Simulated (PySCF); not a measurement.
# CaBi (quartet): changing the method, part 3 of 4

PySCF 2.14.0; each run moves one setting of the base script, with the edits that it forces.

**4. NEVPT2 (ROHF)**

Run 2 changes step after the SCF: none → nevpt2; SCF type: UHF → ROHF; active space: none → 5 electrons in 5 orbitals.

Input file input.py:

```python
from pyscf import gto, scf, mcscf, mrpt

mol = gto.M(
    atom='Ca 0 0 0; Bi 0 0 2.897',
    basis='def2-svpd',
    ecp={'Bi': 'def2-svpd'},
    charge=0,
    spin=3,
    verbose=4,
)
mf = scf.ROHF(mol)
mf.kernel()
mc = mcscf.CASSCF(mf, 5, 5)
mc.kernel()
mc.analyze()
mrpt.NEVPT(mc).kernel()
mf.dip_moment()
print('orbital energies (hartree):', mf.mo_energy[..., max(0, mol.nelec[1]-3):mol.nelec[0]+3].round(4))
```

Command:

```
$ OMP_NUM_THREADS=1 python input.py
```

Log:

```text
[lines on the frontier levels of each cycle are left out]
[... 36 set-up lines left out, the same as in an earlier log ...]
init E= -863.052581083307
cycle= 1 E= -889.585100748563  delta_E= -26.5  |g|= 1.42  |ddm|= 9.18
cycle= 2 E= -889.130524182807  delta_E= 0.455  |g|= 1.12  |ddm|= 4.43
cycle= 3 E= -890.16910272786  delta_E= -1.04  |g|= 0.325  |ddm|= 2.76
cycle= 4 E= -890.242734646204  delta_E= -0.0736  |g|= 0.0687  |ddm|= 0.806
cycle= 5 E= -890.248672422996  delta_E= -0.00594  |g|= 0.0175  |ddm|= 0.314
cycle= 6 E= -890.249546287713  delta_E= -0.000874  |g|= 0.00672  |ddm|= 0.098
cycle= 7 E= -890.249797099407  delta_E= -0.000251  |g|= 0.00363  |ddm|= 0.0463
cycle= 8 E= -890.249878559108  delta_E= -8.15e-05  |g|= 0.00109  |ddm|= 0.0304
cycle= 9 E= -890.249888939867  delta_E= -1.04e-05  |g|= 0.000419  |ddm|= 0.0133
cycle= 10 E= -890.249889272104  delta_E= -3.32e-07  |g|= 8.12e-05  |ddm|= 0.00251
cycle= 11 E= -890.249889283039  delta_E= -1.09e-08  |g|= 2.35e-05  |ddm|= 0.000394
cycle= 12 E= -890.249889284074  delta_E= -1.04e-09  |g|= 7.13e-06  |ddm|= 0.000107
cycle= 13 E= -890.249889284178  delta_E= -1.05e-10  |g|= 1.9e-06  |ddm|= 3.83e-05
Extra cycle  E= -890.24988928419  delta_E= -1.17e-11  |g|= 8.96e-07  |ddm|= 8.43e-06
converged SCF energy = -890.24988928419

******** <class 'pyscf.mcscf.mc1step.CASSCF'> ********
CAS (4e+1e, 5o), ncore = 19, nvir = 35
max_cycle_macro = 50
max_cycle_micro = 4
conv_tol = 1e-07
conv_tol_grad = None
orbital rotation max_stepsize = 0.02
orbital rotation threshold for CI restart = 0.01
augmented hessian ah_max_cycle = 30
augmented hessian ah_conv_tol = 1e-12
augmented hessian ah_linear dependence = 1e-14
augmented hessian ah_level shift = 1e-08
augmented hessian ah_start_tol = 2.5
augmented hessian ah_start_cycle = 3
augmented hessian ah_grad_trust_region = 3
kf_trust_region = 3
kf_interval = 4
ci_response_space = 4
ci_grad_trust_region = 3
with_dep4 0
natorb = False
canonicalization = True
sorting_mo_energy = False
ao2mo_level = 2
internal_rotation = False
******** <class 'pyscf.fci.direct_spin1.FCISolver'> ********
max. cycles = 50
conv_tol = 1e-08
davidson only = False
linear dependence = 1e-12
level shift = 0.001
max iter space = 12
nroots = 1
pspace_size = 400
spin = None
CASCI E = -890.250360951713  S^2 = 3.7500000
Set conv_tol_grad to 0.000316228
macro iter   1 ( 21 JK    4 micro), CASSCF E = -890.251215523462  dE = -8.54571749e-04  S^2 = 3.7500000
               |grad[o]|=0.00224  |grad[c]|=0.00241  |ddm|=0.0167  |maxRot[o]|=0.313
macro iter   2 ( 21 JK    4 micro), CASSCF E = -890.251783579184  dE = -5.68055722e-04  S^2 = 3.7500000
               |grad[o]|=0.00386  |grad[c]|=0.00279  |ddm|=0.0132  |maxRot[o]|=  0.3
macro iter   3 ( 14 JK    4 micro), CASSCF E = -890.251893849827  dE = -1.10270643e-04  S^2 = 3.7500000
               |grad[o]|=0.00134  |grad[c]|=0.00199  |ddm|=0.00683  |maxRot[o]|=0.162
macro iter   4 ( 20 JK    4 micro), CASSCF E = -890.252655215625  dE = -7.61365798e-04  S^2 = 3.7500000
               |grad[o]|=0.000585  |grad[c]|=0.00763  |ddm|=0.0217  |maxRot[o]|=0.257
macro iter   5 ( 12 JK    3 micro), CASSCF E = -890.253333991940  dE = -6.78776315e-04  S^2 = 3.7500000
               |grad[o]|=0.00373  |grad[c]|=0.00644  |ddm|=0.00654  |maxRot[o]|=0.149
macro iter   6 ( 12 JK    3 micro), CASSCF E = -890.254053469601  dE = -7.19477660e-04  S^2 = 3.7500000
               |grad[o]|=0.00338  |grad[c]|=0.00748  |ddm|=0.00464  |maxRot[o]|=0.149
macro iter   7 ( 12 JK    3 micro), CASSCF E = -890.254532439447  dE = -4.78969846e-04  S^2 = 3.7500000
               |grad[o]|=0.00306  |grad[c]|=0.00939  |ddm|=0.0048  |maxRot[o]|=0.149
macro iter   8 ( 17 JK    4 micro), CASSCF E = -890.254560520841  dE = -2.80813937e-05  S^2 = 3.7500000
               |grad[o]|=0.0024  |grad[c]|=0.00506  |ddm|=0.00353  |maxRot[o]|=0.0422
macro iter   9 ( 17 JK    4 micro), CASSCF E = -890.254603006134  dE = -4.24852932e-05  S^2 = 3.7500000
               |grad[o]|=0.00322  |grad[c]|=0.00443  |ddm|=0.00221  |maxRot[o]|=0.0252
macro iter  10 ( 14 JK    4 micro), CASSCF E = -890.254641428511  dE = -3.84223769e-05  S^2 = 3.7500000
               |grad[o]|=0.00241  |grad[c]|=0.00254  |ddm|=0.00226  |maxRot[o]|=0.0289
macro iter  11 ( 11 JK    4 micro), CASSCF E = -890.254680441775  dE = -3.90132643e-05  S^2 = 3.7500000
               |grad[o]|=0.00179  |grad[c]|=0.000993  |ddm|=0.00115  |maxRot[o]|=0.0341
macro iter  12 (  7 JK    2 micro), CASSCF E = -890.254688009240  dE = -7.56746522e-06  S^2 = 3.7500000
               |grad[o]|=0.00076  |grad[c]|=0.000246  |ddm|=0.000742  |maxRot[o]|=0.0212
macro iter  13 (  6 JK    2 micro), CASSCF E = -890.254688361278  dE = -3.52037773e-07  S^2 = 3.7500000
               |grad[o]|=0.00016  |grad[c]|=5.62e-05  |ddm|=0.00021  |maxRot[o]|=0.00413
macro iter  14 (  1 JK    1 micro), CASSCF E = -890.254688361301  dE = -2.33058017e-11  S^2 = 3.7500000
               |grad[o]|=2.31e-05  |grad[c]|=3.19e-06  |ddm|=7.55e-06  |maxRot[o]|=    0
1-step CASSCF converged in  14 macro (185 JK  46 micro) steps
CASSCF canonicalization
Density matrix diagonal elements [1.98920281 1.00148029 1.00048308 1.00036623 0.00846758]
CASSCF energy = -890.254688361301
CASCI E = -890.254688361301  E(CI) = -3.84398669226402  S^2 = 3.7500000
Natural occ [1.98925234 1.00223727 1.0003167  1.         0.00819369]
Natural orbital (expansion on meta-Lowdin AOs) in CAS space
               #1        #2        #3        #4        #5
0 Ca 1s          0.00008  -0.00000  -0.00012   0.00000  -0.00000
0 Ca 2s         -0.00061   0.00000   0.00208   0.00000  -0.00000
0 Ca 3s         -0.00134   0.00000   0.00648   0.00000  -0.00000
0 Ca 4s         -0.30743   0.00001   0.78457   0.00000  -0.00000
0 Ca 5s          0.09241   0.00000   0.12027  -0.00000   0.00001
0 Ca 2px         0.00000  -0.00007   0.00000  -0.00001   0.00009
0 Ca 2py        -0.00000   0.00001   0.00000  -0.00008  -0.00001
0 Ca 2pz        -0.00006  -0.00000  -0.00003  -0.00000  -0.00000
0 Ca 3px         0.00000  -0.00105   0.00000  -0.00010   0.00046
0 Ca 3py        -0.00000   0.00011  -0.00000  -0.00105  -0.00003
0 Ca 3pz        -0.00734   0.00000   0.00636  -0.00000   0.00000
0 Ca 4px         0.00000   0.27992  -0.00000   0.02695   0.41602
0 Ca 4py         0.00000  -0.02766   0.00000   0.26448  -0.03296
0 Ca 4pz        -0.20141  -0.00000  -0.42600   0.00000  -0.00001
0 Ca 5px         0.00000   0.03314  -0.00000   0.00341  -0.04589
0 Ca 5py         0.00000  -0.00345   0.00000   0.03489   0.00179
0 Ca 5pz         0.15448   0.00000   0.09018  -0.00000   0.00001
0 Ca 3dxy        0.00001   0.00000   0.00002   0.00000   0.00000
0 Ca 3dyz        0.00000  -0.00706  -0.00000   0.06588  -0.01251
0 Ca 3dz^2      -0.09750  -0.00000  -0.08668   0.00000  -0.00001
0 Ca 3dxz        0.00000   0.07045  -0.00000   0.00663   0.13027
0 Ca 3dx2-y2    -0.00027   0.00000  -0.00012  -0.00000  -0.00000
0 Ca 4dxy        0.00042   0.00000   0.00001   0.00000   0.00000
0 Ca 4dyz        0.00000  -0.03124  -0.00000   0.30573  -0.02591
0 Ca 4dz^2      -0.11278   0.00000   0.01607   0.00000   0.00000
0 Ca 4dxz        0.00000   0.31562  -0.00000   0.03109   0.35162
0 Ca 4dx2-y2     0.00025   0.00000   0.00005  -0.00000  -0.00000
1 Bi 5s          0.01734  -0.00000  -0.00379  -0.00000   0.00000
1 Bi 6s          0.68622  -0.00000  -0.11975   0.00000   0.00000
1 Bi 7s         -0.07702   0.00000   0.06387  -0.00000  -0.00001
1 Bi 8s         -0.10747   0.00000   0.00752   0.00000  -0.00000
1 Bi 9s         -0.01881   0.00000   0.03245  -0.00000   0.00000
1 Bi 5px         0.00000   0.02944  -0.00000   0.00295  -0.01628
1 Bi 5py         0.00000  -0.00296   0.00000   0.02935   0.00164
1 Bi 5pz         0.02107  -0.00000  -0.01894  -0.00000  -0.00000
1 Bi 6px        -0.00000  -0.20947   0.00000  -0.02129   0.16213
1 Bi 6py        -0.00000   0.02105  -0.00000  -0.21187  -0.01629
1 Bi 6pz        -0.17973  -0.00000  -0.07996   0.00000   0.00001
1 Bi 7px         0.00000   0.16788  -0.00000   0.01709  -0.32305
1 Bi 7py         0.00000  -0.01642   0.00000   0.16627   0.03868
1 Bi 7pz         0.14007   0.00000   0.05751  -0.00000  -0.00001
1 Bi 8px         0.00000   0.85444  -0.00001   0.08641  -0.21349
1 Bi 8py         0.00000  -0.08624   0.00000   0.86315   0.01468
1 Bi 8pz         0.50622   0.00000   0.37582  -0.00001  -0.00001
1 Bi 5dxy       -0.01572   0.00000   0.03034  -0.00000   0.00001
1 Bi 5dyz       -0.00000  -0.03180   0.00000  -0.00293  -0.30246
1 Bi 5dz^2      -0.09566   0.00000   0.00016  -0.00000  -0.00000
1 Bi 5dxz       -0.01966  -0.00000   0.00003  -0.00000  -0.00000
1 Bi 5dx2-y2    -0.00000  -0.00308  -0.00000   0.02807  -0.02888
1 Bi 6dxy       -0.00264   0.00000   0.00711   0.00000  -0.00001
1 Bi 6dyz       -0.00000  -0.02923   0.00000  -0.00263  -0.21711
1 Bi 6dz^2       0.00149  -0.00000  -0.00066   0.00000   0.00000
1 Bi 6dxz       -0.00607  -0.00000  -0.00006  -0.00000   0.00000
1 Bi 6dx2-y2    -0.00000   0.00091   0.00000  -0.01066   0.01881
1 Bi 7dxy        0.02002   0.00000   0.02661   0.00000   0.00002
1 Bi 7dyz       -0.00000   0.03344  -0.00000   0.00310   0.59926
1 Bi 7dz^2      -0.04797  -0.00000  -0.00127   0.00000   0.00001
1 Bi 7dxz       -0.00695   0.00000  -0.00028   0.00000   0.00000
1 Bi 7dx2-y2     0.00000   0.00485  -0.00000  -0.04126   0.07007
<mo_coeff-mcscf|mo_coeff-hf>  1      1        1.00000000
<mo_coeff-mcscf|mo_coeff-hf>  2      2        1.00000000
<mo_coeff-mcscf|mo_coeff-hf>  3      3        0.96022929
<mo_coeff-mcscf|mo_coeff-hf>  4      4        0.96022929
<mo_coeff-mcscf|mo_coeff-hf>  5      5        1.00000000
<mo_coeff-mcscf|mo_coeff-hf>  6      6        0.99998752
<mo_coeff-mcscf|mo_coeff-hf>  7      7        0.71244976
<mo_coeff-mcscf|mo_coeff-hf>  7      8        0.70172311
<mo_coeff-mcscf|mo_coeff-hf>  8      7       -0.70172309
<mo_coeff-mcscf|mo_coeff-hf>  8      8        0.71244974
[... 62 lines left out ...]
<mo_coeff-mcscf|mo_coeff-hf>  54     54       0.88246184
<mo_coeff-mcscf|mo_coeff-hf>  55     55       0.99999866
<mo_coeff-mcscf|mo_coeff-hf>  56     56       0.78132823
<mo_coeff-mcscf|mo_coeff-hf>  56     57      -0.62412034
<mo_coeff-mcscf|mo_coeff-hf>  57     56       0.62411982
<mo_coeff-mcscf|mo_coeff-hf>  57     57       0.78132759
<mo_coeff-mcscf|mo_coeff-hf>  58     58       1.00000000
<mo_coeff-mcscf|mo_coeff-hf>  59     59       1.00000000
** Largest CI components **
  [alpha occ-orbitals] [beta occ-orbitals]            CI coefficient
  [0 1 2 3]            [0]                             0.996904538294
 ** Mulliken pop on meta-lowdin orthogonal AOs  **
 ** Mulliken pop  **
pop of  0 Ca 1s           2.00000
pop of  0 Ca 2s           1.99996
pop of  0 Ca 3s           1.99949
pop of  0 Ca 4s           1.23070
pop of  0 Ca 5s           0.04769
pop of  0 Ca 2px          2.00000
pop of  0 Ca 2py          2.00000
pop of  0 Ca 2pz          2.00000
pop of  0 Ca 3px          1.99995
pop of  0 Ca 3py          1.99995
pop of  0 Ca 3pz          1.99968
pop of  0 Ca 4px          0.08243
pop of  0 Ca 4py          0.07442
pop of  0 Ca 4pz          0.32744
pop of  0 Ca 5px          0.00283
pop of  0 Ca 5py          0.00195
pop of  0 Ca 5pz          0.09752
pop of  0 Ca 3dxy         0.00000
pop of  0 Ca 3dyz         0.00472
pop of  0 Ca 3dz^2        0.06120
pop of  0 Ca 3dxz         0.00570
pop of  0 Ca 3dx2-y2      0.00000
pop of  0 Ca 4dxy         0.00049
pop of  0 Ca 4dyz         0.09552
pop of  0 Ca 4dz^2        0.05149
pop of  0 Ca 4dxz         0.10936
pop of  0 Ca 4dx2-y2      0.00003
pop of  1 Bi 5s           1.80981
pop of  1 Bi 6s           1.94716
pop of  1 Bi 7s           0.04175
pop of  1 Bi 8s           0.10641
pop of  1 Bi 9s           0.10776
pop of  1 Bi 5px          0.01624
pop of  1 Bi 5py          0.01622
pop of  1 Bi 5pz          0.01740
pop of  1 Bi 6px          1.76762
pop of  1 Bi 6py          1.76808
pop of  1 Bi 6pz          1.82957
pop of  1 Bi 7px          0.22208
pop of  1 Bi 7py          0.21778
pop of  1 Bi 7pz          0.24362
pop of  1 Bi 8px          0.80631
pop of  1 Bi 8py          0.82170
pop of  1 Bi 8pz          1.08697
pop of  1 Bi 5dxy         1.63824
pop of  1 Bi 5dyz         1.63668
pop of  1 Bi 5dz^2        1.63991
pop of  1 Bi 5dxz         1.67896
pop of  1 Bi 5dx2-y2      1.67372
pop of  1 Bi 6dxy         0.00135
pop of  1 Bi 6dyz         0.00240
pop of  1 Bi 6dz^2        0.00113
pop of  1 Bi 6dxz         0.14686
pop of  1 Bi 6dx2-y2      0.13245
pop of  1 Bi 7dxy         0.34448
pop of  1 Bi 7dyz         0.35873
pop of  1 Bi 7dz^2        0.35883
pop of  1 Bi 7dxz         0.17368
pop of  1 Bi 7dx2-y2      0.19359
 ** Mulliken atomic charges  **
charge of    0Ca =     -0.19250
charge of    1Bi =      0.19250
Mulliken spin population analysis on meta-Lowdin AOs:
 ** Mulliken pop on meta-lowdin orthogonal AOs  **
 ** Mulliken pop  **
pop of  0 Ca 1s           0.00000
pop of  0 Ca 2s           0.00000
pop of  0 Ca 3s           0.00004
pop of  0 Ca 4s           0.61618
pop of  0 Ca 5s           0.01441
pop of  0 Ca 2px          0.00000
pop of  0 Ca 2py          0.00000
pop of  0 Ca 2pz          0.00000
pop of  0 Ca 3px          0.00000
pop of  0 Ca 3py          0.00000
pop of  0 Ca 3pz          0.00004
pop of  0 Ca 4px          0.08061
pop of  0 Ca 4py          0.07072
pop of  0 Ca 4pz          0.18099
pop of  0 Ca 5px          0.00110
pop of  0 Ca 5py          0.00123
pop of  0 Ca 5pz          0.00808
pop of  0 Ca 3dxy         0.00000
pop of  0 Ca 3dyz         0.00439
pop of  0 Ca 3dz^2        0.00748
pop of  0 Ca 3dxz         0.00514
pop of  0 Ca 3dx2-y2      0.00000
pop of  0 Ca 4dxy         0.00000
pop of  0 Ca 4dyz         0.09445
pop of  0 Ca 4dz^2        0.00028
pop of  0 Ca 4dxz         0.10181
pop of  0 Ca 4dx2-y2      0.00000
pop of  1 Bi 5s           0.00001
pop of  1 Bi 6s           0.01506
pop of  1 Bi 7s           0.00410
pop of  1 Bi 8s           0.00007
pop of  1 Bi 9s           0.00105
pop of  1 Bi 5px          0.00087
pop of  1 Bi 5py          0.00087
pop of  1 Bi 5pz          0.00036
pop of  1 Bi 6px          0.04392
pop of  1 Bi 6py          0.04533
pop of  1 Bi 6pz          0.00635
pop of  1 Bi 7px          0.02817
pop of  1 Bi 7py          0.02791
pop of  1 Bi 7pz          0.00329
pop of  1 Bi 8px          0.73333
pop of  1 Bi 8py          0.75243
pop of  1 Bi 8pz          0.14050
pop of  1 Bi 5dxy         0.00092
pop of  1 Bi 5dyz         0.00142
pop of  1 Bi 5dz^2        0.00001
pop of  1 Bi 5dxz         0.00000
pop of  1 Bi 5dx2-y2      0.00080
pop of  1 Bi 6dxy         0.00005
pop of  1 Bi 6dyz         0.00108
pop of  1 Bi 6dz^2        0.00000
pop of  1 Bi 6dxz         0.00000
pop of  1 Bi 6dx2-y2      0.00012
pop of  1 Bi 7dxy         0.00071
pop of  1 Bi 7dyz         0.00254
pop of  1 Bi 7dz^2        0.00000
pop of  1 Bi 7dxz         0.00000
pop of  1 Bi 7dx2-y2      0.00175
 ** Mulliken atomic charges  **
charge of    0Ca =     18.81303
charge of    1Bi =     21.18697
spop of 0 Ca 1s         0.00000
spop of 0 Ca 2s         0.00000
spop of 0 Ca 3s         0.00004
spop of 0 Ca 4s         0.61618
spop of 0 Ca 5s         0.01441
spop of 0 Ca 2px        0.00000
spop of 0 Ca 2py        0.00000
spop of 0 Ca 2pz        0.00000
spop of 0 Ca 3px        0.00000
spop of 0 Ca 3py        0.00000
spop of 0 Ca 3pz        0.00004
spop of 0 Ca 4px        0.08061
spop of 0 Ca 4py        0.07072
spop of 0 Ca 4pz        0.18099
spop of 0 Ca 5px        0.00110
spop of 0 Ca 5py        0.00123
spop of 0 Ca 5pz        0.00808
spop of 0 Ca 3dxy       0.00000
spop of 0 Ca 3dyz       0.00439
spop of 0 Ca 3dz^2      0.00748
spop of 0 Ca 3dxz       0.00514
spop of 0 Ca 3dx2-y2    0.00000
spop of 0 Ca 4dxy       0.00000
spop of 0 Ca 4dyz       0.09445
spop of 0 Ca 4dz^2      0.00028
spop of 0 Ca 4dxz       0.10181
spop of 0 Ca 4dx2-y2    0.00000
spop of 1 Bi 5s         0.00001
spop of 1 Bi 6s         0.01506
spop of 1 Bi 7s         0.00410
spop of 1 Bi 8s         0.00007
spop of 1 Bi 9s         0.00105
spop of 1 Bi 5px        0.00087
spop of 1 Bi 5py        0.00087
spop of 1 Bi 5pz        0.00036
spop of 1 Bi 6px        0.04392
spop of 1 Bi 6py        0.04533
spop of 1 Bi 6pz        0.00635
spop of 1 Bi 7px        0.02817
spop of 1 Bi 7py        0.02791
spop of 1 Bi 7pz        0.00329
spop of 1 Bi 8px        0.73333
spop of 1 Bi 8py        0.75243
spop of 1 Bi 8pz        0.14050
spop of 1 Bi 5dxy       0.00092
spop of 1 Bi 5dyz       0.00142
spop of 1 Bi 5dz^2      0.00001
spop of 1 Bi 5dxz       0.00000
spop of 1 Bi 5dx2-y2    0.00080
spop of 1 Bi 6dxy       0.00005
spop of 1 Bi 6dyz       0.00108
spop of 1 Bi 6dz^2      0.00000
spop of 1 Bi 6dxz       0.00000
spop of 1 Bi 6dx2-y2    0.00012
spop of 1 Bi 7dxy       0.00071
spop of 1 Bi 7dyz       0.00254
spop of 1 Bi 7dz^2      0.00000
spop of 1 Bi 7dxz       0.00000
spop of 1 Bi 7dx2-y2    0.00175
Mulliken atomic spins:
spin of  0Ca =      1.18697
spin of  1Bi =      1.81303

******** <class 'pyscf.mrpt.nevpt2.NEVPT'> ********
NEVPT2 (4e+1e, 5o), ncore = 19, nvir = 35
root = 0
Natural occ [1.98925234 1.00223727 1.0003167  1.         0.00819369]
Natural orbital (expansion on meta-Lowdin AOs) in CAS space
               #1        #2        #3        #4        #5
0 Ca 1s          0.00008  -0.00000  -0.00012   0.00000  -0.00000
0 Ca 2s         -0.00061   0.00000   0.00208   0.00000  -0.00000
0 Ca 3s         -0.00134   0.00000   0.00648   0.00000  -0.00000
0 Ca 4s         -0.30743   0.00001   0.78457   0.00000  -0.00000
0 Ca 5s          0.09241   0.00000   0.12027  -0.00000   0.00001
0 Ca 2px         0.00000  -0.00007   0.00000  -0.00001   0.00009
0 Ca 2py        -0.00000   0.00001   0.00000  -0.00008  -0.00001
0 Ca 2pz        -0.00006  -0.00000  -0.00003  -0.00000  -0.00000
0 Ca 3px         0.00000  -0.00105   0.00000  -0.00010   0.00046
0 Ca 3py        -0.00000   0.00011  -0.00000  -0.00105  -0.00003
0 Ca 3pz        -0.00734   0.00000   0.00636  -0.00000   0.00000
0 Ca 4px         0.00000   0.27992  -0.00000   0.02695   0.41602
0 Ca 4py         0.00000  -0.02766   0.00000   0.26448  -0.03296
0 Ca 4pz        -0.20141  -0.00000  -0.42600   0.00000  -0.00001
0 Ca 5px         0.00000   0.03314  -0.00000   0.00341  -0.04589
0 Ca 5py         0.00000  -0.00345   0.00000   0.03489   0.00179
0 Ca 5pz         0.15448   0.00000   0.09018  -0.00000   0.00001
0 Ca 3dxy        0.00001   0.00000   0.00002   0.00000   0.00000
0 Ca 3dyz        0.00000  -0.00706  -0.00000   0.06588  -0.01251
0 Ca 3dz^2      -0.09750  -0.00000  -0.08668   0.00000  -0.00001
0 Ca 3dxz        0.00000   0.07045  -0.00000   0.00663   0.13027
0 Ca 3dx2-y2    -0.00027   0.00000  -0.00012  -0.00000  -0.00000
0 Ca 4dxy        0.00042   0.00000   0.00001   0.00000   0.00000
0 Ca 4dyz        0.00000  -0.03124  -0.00000   0.30573  -0.02591
0 Ca 4dz^2      -0.11278   0.00000   0.01607   0.00000   0.00000
0 Ca 4dxz        0.00000   0.31562  -0.00000   0.03109   0.35162
0 Ca 4dx2-y2     0.00025   0.00000   0.00005  -0.00000  -0.00000
1 Bi 5s          0.01734  -0.00000  -0.00379  -0.00000   0.00000
1 Bi 6s          0.68622  -0.00000  -0.11975   0.00000   0.00000
1 Bi 7s         -0.07702   0.00000   0.06387  -0.00000  -0.00001
1 Bi 8s         -0.10747   0.00000   0.00752   0.00000  -0.00000
1 Bi 9s         -0.01881   0.00000   0.03245  -0.00000   0.00000
1 Bi 5px         0.00000   0.02944  -0.00000   0.00295  -0.01628
1 Bi 5py         0.00000  -0.00296   0.00000   0.02935   0.00164
1 Bi 5pz         0.02107  -0.00000  -0.01894  -0.00000  -0.00000
1 Bi 6px        -0.00000  -0.20947   0.00000  -0.02129   0.16213
1 Bi 6py        -0.00000   0.02105  -0.00000  -0.21187  -0.01629
1 Bi 6pz        -0.17973  -0.00000  -0.07996   0.00000   0.00001
1 Bi 7px         0.00000   0.16788  -0.00000   0.01709  -0.32305
1 Bi 7py         0.00000  -0.01642   0.00000   0.16627   0.03868
1 Bi 7pz         0.14007   0.00000   0.05751  -0.00000  -0.00001
1 Bi 8px         0.00000   0.85444  -0.00001   0.08641  -0.21349
1 Bi 8py         0.00000  -0.08624   0.00000   0.86315   0.01468
1 Bi 8pz         0.50622   0.00000   0.37582  -0.00001  -0.00001
1 Bi 5dxy       -0.01572   0.00000   0.03034  -0.00000   0.00001
1 Bi 5dyz       -0.00000  -0.03180   0.00000  -0.00293  -0.30246
1 Bi 5dz^2      -0.09566   0.00000   0.00016  -0.00000  -0.00000
1 Bi 5dxz       -0.01966  -0.00000   0.00003  -0.00000  -0.00000
1 Bi 5dx2-y2    -0.00000  -0.00308  -0.00000   0.02807  -0.02888
1 Bi 6dxy       -0.00264   0.00000   0.00711   0.00000  -0.00001
1 Bi 6dyz       -0.00000  -0.02923   0.00000  -0.00263  -0.21711
1 Bi 6dz^2       0.00149  -0.00000  -0.00066   0.00000   0.00000
1 Bi 6dxz       -0.00607  -0.00000  -0.00006  -0.00000   0.00000
1 Bi 6dx2-y2    -0.00000   0.00091   0.00000  -0.01066   0.01881
1 Bi 7dxy        0.02002   0.00000   0.02661   0.00000   0.00002
1 Bi 7dyz       -0.00000   0.03344  -0.00000   0.00310   0.59926
1 Bi 7dz^2      -0.04797  -0.00000  -0.00127   0.00000   0.00001
1 Bi 7dxz       -0.00695   0.00000  -0.00028   0.00000   0.00000
1 Bi 7dx2-y2     0.00000   0.00485  -0.00000  -0.04126   0.07007
<CAS-nat-orb|mo-hf>  20     19       0.56275082
<CAS-nat-orb|mo-hf>  20     20       0.81815064
<CAS-nat-orb|mo-hf>  21     21       0.86823418
<CAS-nat-orb|mo-hf>  21     22      -0.49595098
<CAS-nat-orb|mo-hf>  22     23       0.99996126
<CAS-nat-orb|mo-hf>  23     21       0.49600011
<CAS-nat-orb|mo-hf>  23     22       0.86832018
<CAS-nat-orb|mo-hf>  24     31       0.49722611
<CAS-nat-orb|mo-hf>  24     48       0.42530802
<CAS-nat-orb|mo-hf>  24     53      -0.49327064
Sr    (-1)',   E = -0.01163783780844
Si    (+1)',   E = -0.00138314609206
Sijrs (0)  ,   E = -0.11867802350377
Sijr  (+1) ,   E = -0.01128383050883
Srsi  (-1) ,   E = -0.02878528726576
Srs   (-2) ,   E = -0.01378251023171
Sij   (+2) ,   E = -0.00078097384617
Sir   (0)' ,   E = -0.01993628158846
Nevpt2 Energy = -0.206267890845209
Dipole moment(X, Y, Z, Debye):  0.00000, -0.00000, -2.84025
orbital energies (hartree): [-1.266  -0.6677 -0.271  -0.1255 -0.1255 -0.0909  0.0295  0.0295  0.0416]
```

Run time: 7.6 s. Hardware: 1 thread of Arm Neoverse V2, shared host; peak memory 0.14 GiB.

Result: E(SCF) = -890.249889 Eh (+0.1069 eV from the base), 13 cycles, E(CAS) − E(SCF) = -0.00480 Eh, NEVPT2 = -0.20627 Eh, μ = 2.84 D (of the SCF density).

Natural occupations of the active orbitals: 1.99, 1.00, 1.00, 1.00, 0.01. All lie within 0.1 of a whole number.

(Continued in part 4 of 4.)
